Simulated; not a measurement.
# CH3NSe: an energy map over bond length N1–H4 and angle C2–N1–H4

How does the energy of CH3NSe, SMILES N=C[SeH] change over two coordinates at once? A grid of runs gives the map.

Computed with an electronic-structure code. Level: RKS PBE0-D4/def2-TZVP.

### 1 Starting geometry

SMILES `N=C[SeH]`, 6 atoms, charge 0, spin multiplicity 1.

Atoms are counted from 1 here; the program's logs count them from 0.

Bond lengths: N1–C2 1.273 Å, N1–H4 1.034 Å, C2–Se3 1.922 Å, C2–H5 1.115 Å, Se3–H6 1.486 Å. Angles: C2–N1–H4 110.3°, N1–C2–Se3 119.5°, N1–C2–H5 127.2°, Se3–C2–H5 113.3°, C2–Se3–H6 93.8°.

As a file:

```
N    -0.8610   -1.0802   -0.4300
C    -0.1158   -0.0824   -0.1652
Se    0.6474    0.0896    1.5905
H    -1.1901   -1.0331   -1.4091
H     0.1694    0.7476   -0.8536
H     1.3501    1.3585    1.2675
```

This geometry comes from a loose relaxation at PBE in a small basis, which is not shown.

### 2 Geometry optimisation

The input, input.yaml:

```yaml
crystal:
  periodic: [false, false, false]
  atoms:
    - { symbol: "N", position_ang: [-0.860975, -1.080176, -0.430042] }
    - { symbol: C, position_ang: [-0.115806, -0.082434, -0.165244] }
    - { symbol: Se, position_ang: [0.647406, 0.08958, 1.590517] }
    - { symbol: H, position_ang: [-1.190053, -1.033056, -1.409084] }
    - { symbol: H, position_ang: [0.169359, 0.747629, -0.853602] }
    - { symbol: H, position_ang: [1.35006, 1.358457, 1.267455] }
basis:
  gaussian: { orbitals: def2-TZVP }
hamiltonian:
  xc: pbe0
  dispersion: d4
output:
  forces: true
relax:
  f_tol: 0.003
  max_steps: 120
```

On the command line:

```
> dft run input.yaml --threads 1 --pin off --max-ram 2560MiB --backend cpu --events-out ev --progress --plain --runs-dir out
```

Standard output, cut to the lines that bear on the results:

```text
Warning: RAYON_NUM_THREADS=1 ignored (pool sized by the plan → 1); use --threads N
[...]
Functional definition: PBE0
[...]
879 factors; their error is unknown
[...]
mean field -67914.90326343 eV, -2495.8266605563 hartree, gradient 2.2e-5 eV, S^2 0.000000; 0 other end points of the search recorded, 0 dependent functions left out
[...]
reference -67914.90328714 eV, -2495.8266614274 hartree; 25, 25 occupied and 103, 103 virtual orbitals, 879 factors
relax step   1: F+E_penalty+E_count = -67914.98737822 eV  Δ(F+E_penalty+E_count) = +0.000e0 eV  max|allowed force component| = 9.951e-1 eV/Å  Δτ_max = 0.0000 Å  (29 SCF iters, accepted)
[...]
relax step   7: F+E_penalty+E_count = -67915.01774231 eV  Δ(F+E_penalty+E_count) = -8.954e-6 eV  max|allowed force component| = 1.124e-2 eV/Å  Δτ_max = 0.0024 Å  (33 SCF iters, accepted)
[...]
relax step   8: F+E_penalty+E_count = -67915.01774919 eV  Δ(F+E_penalty+E_count) = -6.876e-6 eV  max|allowed force component| = 2.715e-3 eV/Å  Δτ_max = 0.0012 Å  (34 SCF iters, accepted)
879 factors; their error is unknown
mean field -67914.93329124 eV, -2495.8277640578 hartree, gradient 1.3e-5 eV, S^2 0.000000; 1 other end points of the search recorded, 0 dependent functions left out
[...]
reference -67914.93331489 eV, -2495.8277649270 hartree; 25, 25 occupied and 103, 103 virtual orbitals, 879 factors
Total energy: -67915.01777284 eV, -2495.8308686994 hartree
Atom 0 at    -0.847913    -1.061433    -0.430289 Å, force    -0.001546    -0.001746    -0.002715 eV/Å
Atom 1 at    -0.111715    -0.078155    -0.165084 Å, force     0.000170     0.001183    -0.000644 eV/Å
Atom 2 at     0.641029     0.090254     1.573847 Å, force     0.000531     0.000206     0.001548 eV/Å
Atom 3 at    -1.180854    -1.026297    -1.392181 Å, force     0.000676     0.000335     0.002142 eV/Å
Atom 4 at     0.160723     0.731567    -0.848816 Å, force     0.000217     0.000033     0.000089 eV/Å
Atom 5 at     1.338721     1.344064     1.262524 Å, force    -0.000048    -0.000011    -0.000421 eV/Å
Dipole moment:     0.147662     0.412896    -0.324993 e Å
```

It took 37 s on 1 thread of Arm Neoverse V1, shared host; peak memory 0.22 GiB.

Energy and force along the way:

| step | energy from step 1 (eV) | largest force component (eV/Å) |
| --- | --- | --- |
| 1 | 0.0000 | 0.9951 |
| 2 | -0.0279 | 0.2369 |
| 3 | -0.0297 | 0.0961 |
| 4 | -0.0302 | 0.0575 |
| 5 | -0.0303 | 0.0197 |
| 6 | -0.0304 | 0.0174 |
| 7 | -0.0304 | 0.0112 |
| 8 | -0.0304 | 0.0027 |

Bond lengths before and after, largest changes first:

| bond | before (Å) | after (Å) | change (Å) |
| --- | --- | --- | --- |
| C2–H5 | 1.115 | 1.094 | -0.021 |
| C2–Se3 | 1.922 | 1.902 | -0.020 |
| Se3–H6 | 1.486 | 1.468 | -0.018 |
| N1–C2 | 1.273 | 1.257 | -0.016 |
| N1–H4 | 1.034 | 1.018 | -0.015 |

### 3 Setting up the map

First coordinate, bond length N1–H4: 11 values from 0.876 to 1.426 Å. Second coordinate, angle C2–N1–H4: 11 values from 76.3 to 146.3 °.

Nothing else is relaxed (all other coordinates rigid). Energies count from the relaxed molecule at the same level. Points are written as (first, second).

Below, 3 of the grid's runs; all are launched alike.

### 4 Grid point (0.931 Å, 132.3°)

The input, input.yaml:

```yaml
crystal:
  periodic: [false, false, false]
  atoms:
    - { symbol: "N", position_ang: [-0.847913, -1.061433, -0.430289] }
    - { symbol: C, position_ang: [-0.105543, -0.297312, 0.236166] }
    - { symbol: Se, position_ang: [0.291756, -0.718322, 2.048284] }
    - { symbol: H, position_ang: [-1.152254, -1.029315, -1.309554] }
    - { symbol: H, position_ang: [0.361886, 0.625922, -0.119517] }
    - { symbol: H, position_ang: [1.134061, 0.467789, 2.246773] }
basis:
  gaussian: { orbitals: def2-TZVP }
hamiltonian:
  xc: pbe0
  dispersion: d4
output:
  forces: true
```

On the command line:

```
> dft run input.yaml --threads 1 --pin off --max-ram 2560MiB --backend cpu --events-out ev --progress --plain --runs-dir out
```

Standard output, cut to the lines that bear on the results:

```text
Warning: RAYON_NUM_THREADS=1 ignored (pool sized by the plan → 1); use --threads N
[...]
Functional definition: PBE0
[...]
879 factors; their error is unknown
[...]
mean field -67914.53259567 eV, -2495.8130387673 hartree, gradient 1.7e-5 eV, S^2 0.000000; 0 other end points of the search recorded, 0 dependent functions left out
[...]
reference -67914.53262007 eV, -2495.8130396640 hartree; 25, 25 occupied and 103, 103 virtual orbitals, 879 factors
Total energy: -67914.61707903 eV, -2495.8161434736 hartree
Atom 0 at    -0.847913    -1.061433    -0.430289 Å, force     1.583097    -0.856476     5.781518 eV/Å
Atom 1 at    -0.105543    -0.297312     0.236166 Å, force    -0.779689    -0.373913    -1.450888 eV/Å
Atom 2 at     0.291756    -0.718322     2.048284 Å, force    -0.007754    -0.024411     0.022310 eV/Å
Atom 3 at    -1.152254    -1.029315    -1.309554 Å, force    -0.884953     1.124572    -4.365257 eV/Å
Atom 4 at     0.361886     0.625922    -0.119517 Å, force     0.075920     0.114934     0.003363 eV/Å
Atom 5 at     1.134061     0.467789     2.246773 Å, force     0.013379     0.015295     0.008955 eV/Å
Dipole moment:     0.171654     0.376525    -0.196297 e Å
```

Wall time 4.6 s (1 thread of Arm Neoverse V1, shared host); peak memory 0.22 GiB.

That is 9.2 kcal/mol from the zero.

### 5 Point (1.041 Å, 111.3°)

The input, input.yaml:

```yaml
crystal:
  periodic: [false, false, false]
  atoms:
    - { symbol: "N", position_ang: [-0.847913, -1.061433, -0.430289] }
    - { symbol: C, position_ang: [-0.111811, -0.077887, -0.165813] }
    - { symbol: Se, position_ang: [0.641465, 0.091529, 1.572789] }
    - { symbol: H, position_ang: [-1.188213, -1.02552, -1.413441] }
    - { symbol: H, position_ang: [0.160256, 0.731544, -0.850037] }
    - { symbol: H, position_ang: [1.338825, 1.345312, 1.260615] }
basis:
  gaussian: { orbitals: def2-TZVP }
hamiltonian:
  xc: pbe0
  dispersion: d4
output:
  forces: true
```

On the command line:

```
> dft run input.yaml --threads 1 --pin off --max-ram 2560MiB --backend cpu --events-out ev --progress --plain --runs-dir out
```

Standard output, cut to the lines that bear on the results:

```text
Warning: RAYON_NUM_THREADS=1 ignored (pool sized by the plan → 1); use --threads N
[...]
Functional definition: PBE0
[...]
879 factors; their error is unknown
[...]
mean field -67914.92312351 eV, -2495.8273904008 hartree, gradient 2.1e-5 eV, S^2 0.000000; 0 other end points of the search recorded, 0 dependent functions left out
[...]
reference -67914.92314711 eV, -2495.8273912680 hartree; 25, 25 occupied and 103, 103 virtual orbitals, 879 factors
Total energy: -67915.00753006 eV, -2495.8304922844 hartree
Atom 0 at    -0.847913    -1.061433    -0.430289 Å, force    -0.301478    -0.008545    -0.801756 eV/Å
Atom 1 at    -0.111811    -0.077887    -0.165813 Å, force    -0.004602     0.021860    -0.049792 eV/Å
Atom 2 at     0.641465     0.091529     1.572789 Å, force     0.001107    -0.004588     0.011499 eV/Å
Atom 3 at    -1.188213    -1.025520    -1.413441 Å, force     0.302912    -0.007965     0.833900 eV/Å
Atom 4 at     0.160256     0.731544    -0.850037 Å, force     0.003315    -0.000212     0.008879 eV/Å
Atom 5 at     1.338825     1.345312     1.260615 Å, force    -0.001255    -0.000549    -0.002730 eV/Å
Dipole moment:     0.147501     0.413198    -0.325960 e Å
```

Run time: 4 s. Hardware: 1 thread of Arm Neoverse V1, shared host; peak memory 0.22 GiB.

On the map this point reads 0.24 kcal/mol.

### 6 Point (1.096 Å, 83.3°)

The input, input.yaml:

```yaml
crystal:
  periodic: [false, false, false]
  atoms:
    - { symbol: "N", position_ang: [-0.847913, -1.061433, -0.430289] }
    - { symbol: C, position_ang: [-0.270234, 0.00886, -0.746387] }
    - { symbol: Se, position_ang: [0.79571, 0.917149, 0.541107] }
    - { symbol: H, position_ang: [-1.206192, -1.023623, -1.465385] }
    - { symbol: H, position_ang: [-0.309637, 0.504044, -1.721374] }
    - { symbol: H, position_ang: [1.160769, 2.003804, -0.376305] }
basis:
  gaussian: { orbitals: def2-TZVP }
hamiltonian:
  xc: pbe0
  dispersion: d4
output:
  forces: true
```

On the command line:

```
> dft run input.yaml --threads 1 --pin off --max-ram 2560MiB --backend cpu --events-out ev --progress --plain --runs-dir out
```

Standard output, cut to the lines that bear on the results:

```text
Warning: RAYON_NUM_THREADS=1 ignored (pool sized by the plan → 1); use --threads N
[...]
Functional definition: PBE0
[...]
879 factors; their error is unknown
[...]
mean field -67914.18457587 eV, -2495.8002492754 hartree, gradient 3.2e-5 eV, S^2 0.000000; 0 other end points of the search recorded, 0 dependent functions left out
[...]
reference -67914.18459886 eV, -2495.8002501205 hartree; 25, 25 occupied and 103, 103 virtual orbitals, 879 factors
Total energy: -67914.26973839 eV, -2495.8033789404 hartree
Atom 0 at    -0.847913    -1.061433    -0.430289 Å, force    -1.217128     0.332156    -3.874721 eV/Å
Atom 1 at    -0.270234     0.008860    -0.746387 Å, force     1.582889     1.603760     1.466341 eV/Å
Atom 2 at     0.795710     0.917149     0.541107 Å, force     0.204595     0.272276     0.075795 eV/Å
Atom 3 at    -1.206192    -1.023623    -1.465385 Å, force    -0.721429    -2.380886     2.227813 eV/Å
Atom 4 at    -0.309637     0.504044    -1.721374 Å, force     0.127412     0.156563     0.069373 eV/Å
Atom 5 at     1.160769     2.003804    -0.376305 Å, force     0.023662     0.016132     0.035399 eV/Å
Dipole moment:     0.040406     0.346341    -0.498210 e Å
```

It took 3.7 s on 1 thread of Arm Neoverse V1, shared host; peak memory 0.22 GiB.

That is 17.3 kcal/mol from the zero.

### 7 Energy over the grid

121 points were computed. Energies in kcal/mol, from the relaxed molecule at the same level:

```csv
"angle C2–N1–H4 (°) ↓, bond length N1–H4 (Å) →",0.876,0.931,0.986,1.041,1.096,1.151,1.206,1.261,1.316,1.371,1.426
146.3,24.1,16.0,13.1,13.9,17.3,22.4,28.7,35.7,43.1,50.5,57.8
139.3,20.8,12.5,9.4,9.9,13.1,18.0,24.0,30.7,37.8,45.0,52.1
132.3,17.8,9.2,5.9,6.2,9.1,13.8,19.6,26.1,32.9,39.9,46.9
125.3,15.4,6.6,3.1,3.2,5.8,10.3,15.9,22.2,28.8,35.7,42.5
118.3,13.9,4.9,1.2,1.1,3.5,7.7,13.1,19.3,25.8,32.5,39.2
111.3,13.7,4.5,0.6,0.2,2.5,6.5,11.7,17.7,24.1,30.6,37.2
104.3,15.1,5.7,1.5,1.0,3.1,6.9,11.9,17.7,24.0,30.4,36.9
97.3,18.4,8.8,4.4,3.7,5.5,9.2,14.0,19.7,25.8,32.1,38.5
90.3,23.9,14.1,9.5,8.5,10.2,13.6,18.3,23.8,29.8,36.0,42.3
83.3,31.9,21.8,17.0,15.8,17.3,20.5,25.1,30.4,36.3,42.4,48.6
76.3,42.7,32.4,27.2,25.8,27.0,30.0,34.4,39.6,45.4,51.4,57.6
```

On the same grid, largest force on an atom (eV/Å):

| angle C2–N1–H4 (°) ↓, bond length N1–H4 (Å) → | 0.876 | 0.931 | 0.986 | 1.041 | 1.096 | 1.151 | 1.206 | 1.261 | 1.316 | 1.371 | 1.426 |
| --- | --- | --- | --- | --- | --- | --- | --- | --- | --- | --- | --- |
| 146.3 | 11.3 | 6.5 | 3.1 | 2.6 | 3.7 | 4.8 | 5.5 | 5.9 | 6.0 | 6.0 | 5.9 |
| 139.3 | 11.1 | 6.3 | 3.0 | 2.2 | 3.5 | 4.6 | 5.3 | 5.7 | 5.8 | 5.8 | 5.7 |
| 132.3 | 10.8 | 6.1 | 2.8 | 1.8 | 3.3 | 4.4 | 5.0 | 5.4 | 5.6 | 5.6 | 5.5 |
| 125.3 | 10.5 | 5.7 | 2.4 | 1.5 | 3.0 | 4.1 | 4.8 | 5.2 | 5.4 | 5.5 | 5.4 |
| 118.3 | 10.0 | 5.3 | 1.9 | 1.2 | 2.8 | 3.9 | 4.6 | 5.1 | 5.3 | 5.3 | 5.3 |
| 111.3 | 9.8 | 5.0 | 1.5 | 0.9 | 2.6 | 3.7 | 4.5 | 4.9 | 5.1 | 5.2 | 5.2 |
| 104.3 | 10.0 | 5.2 | 1.8 | 1.4 | 2.9 | 4.0 | 4.6 | 5.0 | 5.2 | 5.2 | 5.1 |
| 97.3 | 10.2 | 5.5 | 2.3 | 1.9 | 3.4 | 4.4 | 5.1 | 5.5 | 5.7 | 5.7 | 5.6 |
| 90.3 | 10.6 | 6.0 | 3.0 | 2.3 | 3.8 | 4.9 | 5.5 | 5.9 | 6.1 | 6.1 | 6.1 |
| 83.3 | 11.1 | 6.6 | 3.9 | 2.9 | 4.1 | 5.1 | 5.8 | 6.2 | 6.4 | 6.4 | 6.4 |
| 76.3 | 11.8 | 7.5 | 4.9 | 3.9 | 4.1 | 5.2 | 5.8 | 6.3 | 6.5 | 6.5 | 6.5 |

### 8 Results

| quantity | value |
| --- | --- |
| lowest point | (1.041 Å, 111.3°), 0.24 kcal/mol |
| highest computed point | (1.426 Å, 146.3°), 57.6 kcal/mol above the lowest |
| largest force on an atom (eV/Å) | 0.9 at (1.041 Å, 111.3°) to 11.8 at (0.876 Å, 76.3°); 0.9 at the lowest point |
| time for the whole task | 8.6 min on 1 thread, shared host |

What this shows: The lowest computed point is at (1.041 Å, 111.3°), 0.24 kcal/mol from the relaxed molecule at the same level. The grid is coarse, so the true minimum lies between grid points and may sit elsewhere than the lowest one. No other kind of well shows on this grid. The highest computed point, (1.426 Å, 146.3°), lies 57.6 kcal/mol above the lowest. Round the minimum the two coordinates are nearly uncoupled.
